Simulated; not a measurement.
# SiH8N2F6: relaxing cell and atoms

Aim: for SiH8N2F6, one run (relaxing cell and atoms).

Computed with an electronic-structure code (DFT PBE, scalar-relativistic, plane waves, PAW, unless a step's input says otherwise).

## 1. Starting point

Symmetry: Fm-3m, No. 225, cubic system. Conventional cell: a = 8.400 Å, b = 8.400 Å, c = 8.400 Å, α = 90.00°, β = 90.00°, γ = 90.00°. Si (site symmetry m-3m) is surrounded by 6 F at 1.69 Å. Around F (site symmetry 4mm) lie 1 Si at 1.69 Å. N (site symmetry -43m) is surrounded by 4 H at 1.03 Å. Around H (site symmetry 3m) lie 1 N at 1.03 Å.

Coordinates:

```
CELL_PARAMETERS angstrom
0.00000 4.20000 4.20000
4.20000 0.00000 4.20000
4.20000 4.20000 0.00000
ATOMIC_POSITIONS crystal
Si 0.00000 0.00000 0.00000
F 0.79850 0.20150 0.20150
F 0.20150 0.79850 0.79850
F 0.20150 0.79850 0.20150
F 0.79850 0.20150 0.79850
F 0.20150 0.20150 0.79850
F 0.79850 0.79850 0.20150
N 0.25000 0.25000 0.25000
N 0.75000 0.75000 0.75000
H 0.32080 0.32080 0.32080
H 0.67920 0.67920 0.67920
H 0.03760 0.32080 0.32080
H 0.96240 0.67920 0.67920
H 0.32080 0.03760 0.32080
H 0.67920 0.96240 0.67920
H 0.32080 0.32080 0.03760
H 0.67920 0.67920 0.96240
```

## 2. Relaxing cell and atoms: SiH8N2F6, no spin

input.yaml reads:

```yaml
crystal:
  lattice:
    - [0.0, 4.2, 4.2]
    - [4.2, 0.0, 4.2]
    - [4.2, 4.2, 0.0]
  atoms:
    - { symbol: Si, position: [0.0, 0.0, 0.0] }
    - { symbol: F, position: [0.7985, 0.2015, 0.2015] }
    - { symbol: F, position: [0.2015, 0.7985, 0.7985] }
    - { symbol: F, position: [0.2015, 0.7985, 0.2015] }
    - { symbol: F, position: [0.7985, 0.2015, 0.7985] }
    - { symbol: F, position: [0.2015, 0.2015, 0.7985] }
    - { symbol: F, position: [0.7985, 0.7985, 0.2015] }
    - { symbol: "N", position: [0.25, 0.25, 0.25] }
    - { symbol: "N", position: [0.75, 0.75, 0.75] }
    - { symbol: H, position: [0.3208, 0.3208, 0.3208] }
    - { symbol: H, position: [0.6792, 0.6792, 0.6792] }
    - { symbol: H, position: [0.0376, 0.3208, 0.3208] }
    - { symbol: H, position: [0.9624, 0.6792, 0.6792] }
    - { symbol: H, position: [0.3208, 0.0376, 0.3208] }
    - { symbol: H, position: [0.6792, 0.9624, 0.6792] }
    - { symbol: H, position: [0.3208, 0.3208, 0.0376] }
    - { symbol: H, position: [0.6792, 0.6792, 0.9624] }
scf:
  occupations: { method: fixed }
output:
  forces: true
  stress: true
  eigenvalues: true
  write_density: true
  write_potential: true
  elf: true
  volumetric_format: npy
kpoints:
  mp_grid: { grid: [6, 6, 6] }
hamiltonian:
  xc: pbe
relax:
  f_tol: 0.01
  cell: { stress_tol: 0.1 }
```

The run is started by

```sh
> dft run input.yaml --threads 2 --pin off --max-ram 6144MiB --backend cpu --events-out ev --progress --plain --runs-dir out
```

What it wrote:

```text
Engine: dft, x86_64-unknown-linux-gnu
Pseudopotentials: kind: paw
Pseudopotential: Si, paw, valence charge 4, recommended cutoff 420 eV (normal), Si.paw
Pseudopotential: F, paw, valence charge 7, recommended cutoff 420 eV (normal), F.paw
Pseudopotential: N, paw, valence charge 5, recommended cutoff 420 eV (normal), N.paw
Pseudopotential: H, paw, valence charge 1, recommended cutoff 420 eV (normal), H.paw
Functional definition: PBE
  parameter kappa = 0.804
  parameter beta = 0.06672455060314922
  exchange = pbe_x(kappa = kappa, mu = beta*pi^2/3)
  correlation = pbe_c(beta = beta)
Crystal: 17 atoms, lattice volume = 148.176 Å³
Basis set: ecut = 420 eV, 2891 PW (Γ), exchange–correlation on 80×80×80 points (8 copies of the dense FFT grid, shifted against one another)
Bands: 49, of which v1, the nominal top of the filled ones, is band 32 counted from 1 (31 counted from 0)
Symmetry: 48 space group operations
Space group: Fm-3m (ITA 225), of the structure as read, at distance tolerance 5.3e-5 Å
k-points: 16 of 216
Non-local potential: Si, projectors of the file, l = 0: 2, l = 1: 2, l = 2: 2
Non-local potential: F, projectors of the file, l = 0: 2, l = 1: 2, l = 2: 1
Non-local potential: N, projectors of the file, l = 0: 2, l = 1: 2, l = 2: 1
Non-local potential: H, projectors of the file, l = 0: 2, l = 1: 1
PAW form: soft (Blöchl's): semilocal exchange-correlation on the pseudo side does not see the compensation charge
PAW one-centre angular grid: Si, 110 points (default); XC on 64 Gauss nodes
PAW one-centre angular grid: F, 110 points (default); XC on 64 Gauss nodes
PAW one-centre angular grid: N, 110 points (default); XC on 64 Gauss nodes
PAW one-centre angular grid: H, 110 points (default); XC on 64 Gauss nodes
Initial density: superposition of atomic densities (neutral atoms: chi_scale 0, normalization atom), corrected by the library's trained network
Initial wavefunctions: pseudopotential atomic-orbital guess
Functional: x = pbe(κ = 0.804, μ = 0.2195149727645171), c = pbe(β = 0.06672455060314922)
SCF iter   1: F=—  HF=-6391.531961 eV  |F-HF|=—  |Δ(HF+E_count)|=         —  Δρ=2.15e-3  dr2=1.41e-2  ethr=1.77e-3  ⟨swp⟩=4.0  Hψ=3034  notcnv=0  defer=232
preconditioner: auto → Resta (q_TF=auto, 2.372 Å⁻¹)  ε∞=2.6  [insulator: Δε(μ)=6.259 eV  Ē_g=19.258 eV  n_scr=26 (ndim 8)  ℏωp=24.4 eV  f_vac=0.152  ε∞_Penn≈2.6]
SCF iter   2: F=—  HF=-6391.530440 eV  |F-HF|=—  |Δ(HF+E_count)|=   1.52e-3  Δρ=9.25e-4  dr2=2.43e-3  ethr=2.20e-5  ⟨swp⟩=2.1  Hψ=1455  notcnv=0  defer=238
SCF iter   3: F=—  HF=-6391.529719 eV  |F-HF|=—  |Δ(HF+E_count)|=   7.21e-4  Δρ=6.23e-4  dr2=3.59e-4  ethr=3.80e-6  ⟨swp⟩=2.0  Hψ=1020  notcnv=0  defer=238
SCF iter   4: F=—  HF=-6391.529717 eV  |F-HF|=—  |Δ(HF+E_count)|=   1.65e-6  Δρ=1.62e-4  dr2=3.46e-5  ethr=5.61e-7  ⟨swp⟩=2.0  Hψ=1021  notcnv=0  defer=237
SCF iter   5: F=—  HF=-6391.529860 eV  |F-HF|=—  |Δ(HF+E_count)|=   1.42e-4  Δρ=5.27e-5  dr2=3.01e-6  ethr=5.41e-8  ⟨swp⟩=2.0  Hψ=1023  notcnv=0  defer=201
SCF iter   6: F=—  HF=-6391.529859 eV  |F-HF|=—  |Δ(HF+E_count)|=   5.63e-7  Δρ=1.63e-5  dr2=2.97e-7  ethr=4.71e-9  ⟨swp⟩=2.2  Hψ=1026  notcnv=0  defer=201
SCF iter   7: F=-6391.529859 eV  HF=-6391.529859 eV  |F-HF|=1.69e-8  |Δ(HF+E_count)|=   8.82e-8  Δρ=2.82e-6  dr2=2.26e-8  ethr=1.56e-10  ⟨swp⟩=19.7  Hψ=7345  notcnv=0
SCF 1 converged in 7 iterations: F = -6391.529859 eV  dr2 = 2.26e-8
relax step   1: F+E_penalty+E_count = -6391.52985919 eV  Δ(F+E_penalty+E_count) = +0.000e0 eV  max|allowed force component| = 8.290e-1 eV/Å  Δτ_max = 0.0000 Å  P = +2.415 GPa  Ω = 148.176 Å³  (7 SCF iters, dr2 threshold 1.00e-7 eV, accepted)
Crystal: 17 atoms, lattice volume = 145.856 Å³
Basis set: ecut = 420 eV, 2741 PW (Γ), exchange–correlation on 80×80×80 points (8 copies of the dense FFT grid, shifted against one another)
Initial density: handed on by an earlier stage of this run
Initial wavefunctions: those handed on with the density
iter 1 solved again at ethr=2.61e-5 eV; its pass at ethr=3.10e-3 eV (dr2=1.67e-2 eV) is discarded
SCF iter   1: F=—  HF=-6391.592846 eV  |F-HF|=—  |Δ(HF+E_count)|=         —  Δρ=5.27e-3  dr2=1.62e-2  ethr=2.61e-5  ⟨swp⟩=1.0  Hψ=2779  notcnv=0  defer=217
preconditioner: auto → Resta (q_TF=auto, 2.378 Å⁻¹)  ε∞=2.6  [insulator: Δε(μ)=6.347 eV  Ē_g=19.308 eV  n_scr=26 (ndim 8)  ℏωp=24.6 eV  f_vac=0.138  ε∞_Penn≈2.6]
SCF iter   2: F=—  HF=-6391.588672 eV  |F-HF|=—  |Δ(HF+E_count)|=   4.17e-3  Δρ=2.40e-3  dr2=2.42e-3  ethr=2.52e-5  ⟨swp⟩=2.0  Hψ=1028  notcnv=0  defer=239
SCF iter   3: F=—  HF=-6391.588230 eV  |F-HF|=—  |Δ(HF+E_count)|=   4.42e-4  Δρ=6.53e-4  dr2=3.04e-4  ethr=3.79e-6  ⟨swp⟩=2.0  Hψ=1021  notcnv=0  defer=239
SCF iter   4: F=—  HF=-6391.588308 eV  |F-HF|=—  |Δ(HF+E_count)|=   7.76e-5  Δρ=1.63e-4  dr2=3.07e-5  ethr=4.75e-7  ⟨swp⟩=2.2  Hψ=998  notcnv=0  defer=235
SCF iter   5: F=—  HF=-6391.588304 eV  |F-HF|=—  |Δ(HF+E_count)|=   3.46e-6  Δρ=6.77e-5  dr2=4.30e-6  ethr=4.80e-8  ⟨swp⟩=2.0  Hψ=1076  notcnv=0  defer=240
SCF iter   6: F=-6391.588304 eV  HF=-6391.588304 eV  |F-HF|=1.40e-7  |Δ(HF+E_count)|=   1.74e-7  Δρ=1.89e-5  dr2=3.30e-7  ethr=2.66e-9  ⟨swp⟩=19.8  Hψ=7373  notcnv=0
SCF 2 converged in 6 iterations: F = -6391.588304 eV  dr2 = 3.30e-7
relax step   2: F+E_penalty+E_count = -6391.58830424 eV  Δ(F+E_penalty+E_count) = -5.845e-2 eV  max|allowed force component| = 4.768e-1 eV/Å  Δτ_max = 0.0208 Å  P = +1.928 GPa  Ω = 145.856 Å³  energy of the carried Pulay correction = +1.088e-2 eV  (6 SCF iters, dr2 threshold 1.70e-6 eV, accepted)
Crystal: 17 atoms, lattice volume = 148.634 Å³
iter 1 solved again at ethr=1.63e-5 eV; its pass at ethr=3.10e-3 eV (dr2=1.04e-2 eV) is discarded
SCF iter   1: F=—  HF=-6391.604816 eV  |F-HF|=—  |Δ(HF+E_count)|=         —  Δρ=3.57e-3  dr2=1.01e-2  ethr=1.63e-5  ⟨swp⟩=1.3  Hψ=2799  notcnv=0  defer=229
preconditioner: auto → Resta (q_TF=auto, 2.371 Å⁻¹)  ε∞=2.6  [insulator: Δε(μ)=6.344 eV  Ē_g=19.173 eV  n_scr=26 (ndim 8)  ℏωp=24.4 eV  f_vac=0.150  ε∞_Penn≈2.6]
SCF iter   2: F=—  HF=-6391.602123 eV  |F-HF|=—  |Δ(HF+E_count)|=   2.69e-3  Δρ=1.45e-3  dr2=1.88e-3  ethr=1.58e-5  ⟨swp⟩=3.0  Hψ=1156  notcnv=0  defer=238
SCF iter   3: F=—  HF=-6391.601819 eV  |F-HF|=—  |Δ(HF+E_count)|=   3.04e-4  Δρ=5.86e-4  dr2=3.41e-4  ethr=2.94e-6  ⟨swp⟩=2.0  Hψ=971  notcnv=0  defer=238
SCF iter   4: F=—  HF=-6391.601906 eV  |F-HF|=—  |Δ(HF+E_count)|=   8.68e-5  Δρ=1.17e-4  dr2=2.05e-5  ethr=5.34e-7  ⟨swp⟩=2.1  Hψ=1008  notcnv=0  defer=181
SCF iter   5: F=—  HF=-6391.601912 eV  |F-HF|=—  |Δ(HF+E_count)|=   6.78e-6  Δρ=4.52e-5  dr2=2.34e-6  ethr=3.20e-8  ⟨swp⟩=2.0  Hψ=979  notcnv=0  defer=238
SCF iter   6: F=-6391.601913 eV  HF=-6391.601913 eV  |F-HF|=4.88e-8  |Δ(HF+E_count)|=   6.56e-7  Δρ=1.24e-5  dr2=1.89e-7  ethr=2.66e-9  ⟨swp⟩=19.0  Hψ=7091  notcnv=0
SCF 3 converged in 6 iterations: F = -6391.601913 eV  dr2 = 1.89e-7
relax step   3: F+E_penalty+E_count = -6391.60191309 eV  Δ(F+E_penalty+E_count) = -1.361e-2 eV  max|allowed force component| = 2.846e-2 eV/Å  Δτ_max = 0.0081 Å  P = -0.009 GPa  Ω = 148.634 Å³  energy of the carried Pulay correction = -2.129e-3 eV  (6 SCF iters, dr2 threshold 1.70e-6 eV, accepted)
Crystal: 17 atoms, lattice volume = 147.576 Å³
iter 1 solved again at ethr=1.45e-6 eV; its pass at ethr=3.10e-3 eV (dr2=9.28e-4 eV) is discarded
SCF iter   1: F=—  HF=-6391.607721 eV  |F-HF|=—  |Δ(HF+E_count)|=         —  Δρ=1.12e-3  dr2=8.67e-4  ethr=1.45e-6  ⟨swp⟩=2.0  Hψ=2643  notcnv=0  defer=237
preconditioner: auto → Resta (q_TF=auto, 2.374 Å⁻¹)  ε∞=2.6  [insulator: Δε(μ)=6.368 eV  Ē_g=19.200 eV  n_scr=26 (ndim 8)  ℏωp=24.5 eV  f_vac=0.139  ε∞_Penn≈2.6]
SCF iter   2: F=—  HF=-6391.607576 eV  |F-HF|=—  |Δ(HF+E_count)|=   1.45e-4  Δρ=5.89e-4  dr2=2.46e-4  ethr=1.35e-6  ⟨swp⟩=2.1  Hψ=867  notcnv=0  defer=200
SCF iter   3: F=—  HF=-6391.607535 eV  |F-HF|=—  |Δ(HF+E_count)|=   4.07e-5  Δρ=1.12e-4  dr2=2.48e-5  ethr=3.84e-7  ⟨swp⟩=2.5  Hψ=1010  notcnv=0  defer=174
SCF iter   4: F=—  HF=-6391.607643 eV  |F-HF|=—  |Δ(HF+E_count)|=   1.07e-4  Δρ=4.02e-5  dr2=1.63e-6  ethr=3.88e-8  ⟨swp⟩=2.1  Hψ=922  notcnv=0  defer=174
SCF iter   5: F=—  HF=-6391.607643 eV  |F-HF|=—  |Δ(HF+E_count)|=   5.45e-7  Δρ=1.44e-5  dr2=2.00e-7  ethr=2.55e-9  ⟨swp⟩=2.0  Hψ=977  notcnv=0  defer=174
SCF iter   6: F=-6391.607643 eV  HF=-6391.607643 eV  |F-HF|=2.22e-8  |Δ(HF+E_count)|=   8.24e-9  Δρ=6.13e-6  dr2=4.07e-8  ethr=7.91e-11  ⟨swp⟩=16.6  Hψ=6519  notcnv=0
SCF 4 converged in 6 iterations: F = -6391.607643 eV  dr2 = 4.07e-8
relax step   4: F+E_penalty+E_count = -6391.60764328 eV  Δ(F+E_penalty+E_count) = -5.730e-3 eV  max|allowed force component| = 6.617e-3 eV/Å  Δτ_max = 0.0043 Å  P = +0.048 GPa  Ω = 147.576 Å³  energy of the carried Pulay correction = +2.799e-3 eV  (6 SCF iters, dr2 threshold 5.06e-8 eV, accepted)
Initial wavefunctions: pseudopotential atomic-orbital guess (no wavefunctions were taken with the density)
iter 1 solved again at ethr=1.77e-7 eV; its pass at ethr=3.10e-3 eV (dr2=1.14e-4 eV) is discarded
SCF iter   1: F=—  HF=-6391.603176 eV  |F-HF|=—  |Δ(HF+E_count)|=         —  Δρ=6.34e-5  dr2=7.73e-7  ethr=1.77e-7  ⟨swp⟩=3.0  Hψ=4801  notcnv=0  defer=238
preconditioner: auto → Resta (q_TF=auto, 2.374 Å⁻¹)  ε∞=2.6  [insulator: Δε(μ)=6.383 eV  Ē_g=19.214 eV  n_scr=26 (ndim 8)  ℏωp=24.5 eV  f_vac=0.140  ε∞_Penn≈2.6]
SCF iter   2: F=—  HF=-6391.603292 eV  |F-HF|=—  |Δ(HF+E_count)|=   1.15e-4  Δρ=2.95e-5  dr2=2.23e-7  ethr=1.21e-9  ⟨swp⟩=2.0  Hψ=1122  notcnv=0  defer=233
SCF iter   3: F=—  HF=-6391.603292 eV  |F-HF|=—  |Δ(HF+E_count)|=   2.31e-7  Δρ=9.95e-6  dr2=2.75e-8  ethr=3.49e-10  ⟨swp⟩=2.0  Hψ=946  notcnv=0  defer=233
SCF iter   4: F=—  HF=-6391.603292 eV  |F-HF|=—  |Δ(HF+E_count)|=   1.24e-8  Δρ=5.82e-7  dr2=6.93e-10  ethr=4.30e-11  ⟨swp⟩=2.0  Hψ=1113  notcnv=0  defer=234
SCF iter   5: F=-6391.603292 eV  HF=-6391.603292 eV  |F-HF|=2.00e-11  |Δ(HF+E_count)|=  6.00e-11  Δρ=2.56e-7  dr2=1.48e-10  ethr=1.06e-12  ⟨swp⟩=17.1  Hψ=6089  notcnv=0
SCF 5 converged in 5 iterations: F = -6391.603292 eV  dr2 = 1.48e-10
relax step   5: F+E_penalty+E_count = -6391.60329193 eV  Δ(F+E_penalty+E_count) = +4.351e-3 eV  max|allowed force component| = 6.834e-3 eV/Å  Δτ_max = 0.0000 Å  P = +0.028 GPa  Ω = 147.576 Å³  stress off target by 2.83e-2 GPa  SCF on the basis re-selected at this cell (its energy is not comparable with the rows above)  (5 SCF iters)
basis re-selected at this cell: Δ(F+E_penalty+E_count) = +4.351e-3 eV, ΔP = -0.020 GPa vs the last step (what re-selecting the basis moved, of the pressure what is left beyond the Pulay correction that the steps carried, after the strain that the cell walked since its last selection, with what the two solves' SCF thresholds leave and, on support functions, any second-order correction that the steps lacked; it is no measure of the basis error at this ecutwfc). This SCF's stress stands 2.83e-2 GPa from its target on what of the cell is left free (relax.cell.stress_tol is 1.00e-1 GPa) and its largest allowed force component is 6.83e-3 eV/Å (relax.f_tol is 1.00e-2 eV/Å): within both
SCF converged after 5 iterations
Free energy (F): -6391.603292 eV
Harris-Foulkes:  -6391.603292 eV  (|F-HF|=2.00e-11)
Internal energy: -6391.603292 eV  (E = F + TS)
E sigma→0 (E₀):  -6391.603292 eV
Fermi energy:    -0.761130 eV
--- Per-component energies (eV) ---
  E_band       = -490.419391
  E_kinetic    = 1664.514522
  E_local      = -5238.646066  (includes V_loc(G=0)·N_el)
  E_nonlocal   = 566.459475
  E_hartree    = 1934.366422
  E_xc         = -725.456349
  E_vxc        = -905.329635  (∫ρ·V_xc dr)
  E_paw        = -1977.853833  (= ΣΔE_a)
  E_vpaw       = -446.153082  (= ΣTr[D̂ρ^β])
  E_aug_tail   = 0.002660  (compensation charges beyond the density's cutoff)
  E_ewald      = -2614.990124
  E_smearing   = -0.000000  (= −TS)
  E_closure    = 0.000000  (closes the sum)
  Σ components = -6391.603292   (vs F -6391.603292, Δ=0.00e0)
--- Forces (eV/Å), atoms counted from 1 ---
  atom   1  Si    -0.00000000    -0.00000000    -0.00000000
  atom   2  F     -0.00067600    -0.00000000     0.00000000
  atom   3  F      0.00067600     0.00000000    -0.00000000
  atom   4  F     -0.00000000    -0.00067600    -0.00000000
  atom   5  F      0.00000000     0.00067600     0.00000000
  atom   6  F      0.00000000    -0.00000000    -0.00067600
  atom   7  F     -0.00000000    -0.00000000     0.00067600
  atom   8  N     -0.00000000     0.00000000     0.00000000
  atom   9  N     -0.00000000    -0.00000000    -0.00000000
  atom  10  H      0.00683423     0.00683423     0.00683423
  atom  11  H     -0.00683423    -0.00683423    -0.00683423
  atom  12  H      0.00683423    -0.00683423    -0.00683423
  atom  13  H     -0.00683423     0.00683423     0.00683423
  atom  14  H     -0.00683423     0.00683423    -0.00683423
  atom  15  H      0.00683423    -0.00683423     0.00683423
  atom  16  H     -0.00683423    -0.00683423     0.00683423
  atom  17  H      0.00683423     0.00683423    -0.00683423
  max |Σ_I F_I| component: 8.67e-19 eV/Å
--- Stress (GPa, compression-positive) ---
        0.028307       0.000000      -0.000000
        0.000000       0.028307      -0.000000
       -0.000000       0.000000       0.028307
  P = ⅓ Tr σ = 0.0283 GPa (0.283 kbar)
--- Band table (eV; the first three rows and the last of 16) ---
  k-point 0: bands = ["-22.3038", "-21.1237", "-21.1237", "-21.1237", "-20.6433", "-20.6433", "-16.9983", "-16.9656", "-6.6425", "-6.6407", "-6.6407", "-6.6407", "-6.4710", "-6.4710", "-6.4710", "-4.2439", "-4.2439", "-4.2439", "-2.8415", "-2.8415", "-2.8415", "-2.4661", "-2.4661", "-1.5530", "-1.5530", "-1.5530", "-1.4285", "-1.4285", "-1.4285", "-0.7611", "-0.7611", "-0.7611", "5.6220", "9.0341", "9.0341", "9.0341", "10.9007", "10.9007", "10.9007", "10.9534", "11.0140", "11.2183", "11.2183", "12.8474", "13.6239", "13.6239", "13.6239", "14.8165", "14.8165"]
  k-point 1: bands = ["-22.2949", "-21.1339", "-21.1216", "-21.1216", "-20.6462", "-20.6462", "-16.9988", "-16.9719", "-6.6572", "-6.6113", "-6.6113", "-6.5851", "-6.4544", "-6.4544", "-6.3778", "-4.2994", "-4.2489", "-4.2489", "-2.9123", "-2.8694", "-2.8694", "-2.4881", "-2.4881", "-1.5679", "-1.5679", "-1.5389", "-1.5365", "-1.4427", "-1.4427", "-0.7799", "-0.7799", "-0.7773", "5.9208", "8.9017", "9.1985", "9.1985", "10.4606", "10.9108", "10.9108", "10.9522", "11.3481", "11.3481", "11.3595", "13.1196", "13.4825", "13.4825", "13.6399", "14.8589", "14.8589"]
  k-point 2: bands = ["-22.2765", "-21.1549", "-21.1175", "-21.1175", "-20.6521", "-20.6521", "-16.9997", "-16.9852", "-6.6425", "-6.5418", "-6.5418", "-6.4722", "-6.4318", "-6.4318", "-6.2240", "-4.4148", "-4.2591", "-4.2591", "-3.0637", "-2.9293", "-2.9293", "-2.5340", "-2.5340", "-1.7423", "-1.5967", "-1.5967", "-1.5086", "-1.4693", "-1.4693", "-0.8171", "-0.8171", "-0.8124", "6.6812", "8.4535", "9.5623", "9.5623", "10.1182", "10.9082", "10.9082", "10.9107", "11.4799", "11.6949", "11.6949", "13.0866", "13.0866", "13.6650", "13.9597", "14.8926", "14.9550"]
  k-point 15: bands = ["-22.2548", "-21.1408", "-21.1336", "-21.1308", "-20.6712", "-20.6465", "-17.0007", "-17.0002", "-6.6998", "-6.5120", "-6.4579", "-6.3464", "-6.2693", "-6.2133", "-6.2083", "-4.3983", "-4.3688", "-4.3282", "-3.2060", "-3.0709", "-2.9886", "-2.6827", "-2.5061", "-1.7801", "-1.6327", "-1.6253", "-1.5620", "-1.5559", "-1.5286", "-0.9083", "-0.8705", "-0.8019", "8.1003", "8.4439", "9.0273", "9.4995", "10.1752", "10.4543", "10.8741", "10.9796", "11.8426", "12.3827", "12.3930", "12.5492", "12.7031", "14.1431", "14.1952", "14.3881", "15.0887"]
--- Relaxed structure (4 steps of the walk, 4 accepted, 1 SCFs on fresh bases) ---
  F+E_penalty+E_count = -6391.60329193 eV   max|allowed force component| = 6.834e-3 eV/Å   (the final SCF, on the basis selected at the relaxed cell)
  cell:  # Å, volume = 147.5756 Å³
    - [2.038148813158236e-33, 4.194319335425405, 4.194319335425405]
    - [4.194319335425405, 1.070028126908074e-33, 4.194319335425405]
    - [4.194319335425405, 4.194319335425405, -2.038148813158236e-34]
  atoms:
    - { symbol: Si, position: [-9.870187844756149e-20, 1.5184904376555812e-21, 7.4406031445085e-20] }
    - { symbol: F, position: [0.7946227000926731, 0.20537729990732673, 0.20537729990732673] }
    - { symbol: F, position: [0.2053772999073269, 0.794622700092673, 0.7946227000926729] }
    - { symbol: F, position: [0.20537729990732673, 0.7946227000926731, 0.20537729990732673] }
    - { symbol: F, position: [0.794622700092673, 0.2053772999073269, 0.7946227000926729] }
    - { symbol: F, position: [0.20537729990732675, 0.20537729990732675, 0.7946227000926731] }
    - { symbol: F, position: [0.794622700092673, 0.794622700092673, 0.2053772999073269] }
    - { symbol: N, position: [0.24999999999999997, 0.24999999999999997, 0.24999999999999997] }
    - { symbol: N, position: [0.7499999999999999, 0.7499999999999999, 0.7499999999999999] }
    - { symbol: H, position: [0.3206842196100837, 0.3206842196100837, 0.3206842196100837] }
    - { symbol: H, position: [0.6793157803899161, 0.6793157803899161, 0.6793157803899161] }
    - { symbol: H, position: [0.03794734116974863, 0.3206842196100837, 0.32068421961008375] }
    - { symbol: H, position: [0.9620526588302509, 0.6793157803899161, 0.679315780389916] }
    - { symbol: H, position: [0.3206842196100837, 0.03794734116974863, 0.32068421961008375] }
    - { symbol: H, position: [0.6793157803899161, 0.9620526588302509, 0.679315780389916] }
    - { symbol: H, position: [0.3206842196100837, 0.3206842196100837, 0.03794734116974863] }
    - { symbol: H, position: [0.6793157803899161, 0.6793157803899161, 0.9620526588302509] }
```

Run time: 69 s. Hardware: 2 threads of Intel Xeon at 2.30GHz, shared host; peak memory 0.53 GiB.

Step by step:

```csv
step,energy from step 1 (eV/cell),largest force component (eV/Å),pressure (GPa),volume (Å³)
1,0.0000,0.8290,2.42,148.18
2,-0.0584,0.4768,1.93,145.86
3,-0.0721,0.0285,-0.01,148.63
4,-0.0778,0.0066,0.05,147.58
5,-0.0734,0.0068,0.03,147.58
```

Step 1 is the start. Step 5 repeats the geometry before it on a plane-wave basis chosen anew for that cell, so its energy need not be comparable with the rows above.

|  | before | after | change |
| --- | --- | --- | --- |
| a (Å) | 5.940 | 5.932 | -0.1 % |
| b (Å) | 5.940 | 5.932 | -0.1 % |
| c (Å) | 5.940 | 5.932 | -0.1 % |
| volume (Å³/atom) | 8.72 | 8.68 | -0.4 % |
| shortest distance (Å) | 1.030 | 1.027 | -0.3 % |
| space group (0.01 Å) | Fm-3m | Fm-3m | same |

Forces and stress were held to the start's 48 operations: a distortion of lower symmetry was not tested.

## 3. The runs side by side

```
step  volume (Å³/atom)  pressure (GPa)  energy (eV)  gap on the mesh (eV)  time
   2              8.68             0.0    -6391.603                  6.38  69 s
```

| quantity | value |
| --- | --- |
| relaxed cell, step 2 (conventional) | a = 8.389 Å, b = 8.389 Å, c = 8.389 Å, α = 90.00°, β = 90.00°, γ = 90.00° |

What this shows: The values hold for the settings typed; their convergence was not tested in this session.

The gaps are Kohn-Sham values of a semilocal functional, not quasiparticle or optical gaps. Such gaps usually fall short of the measured ones.
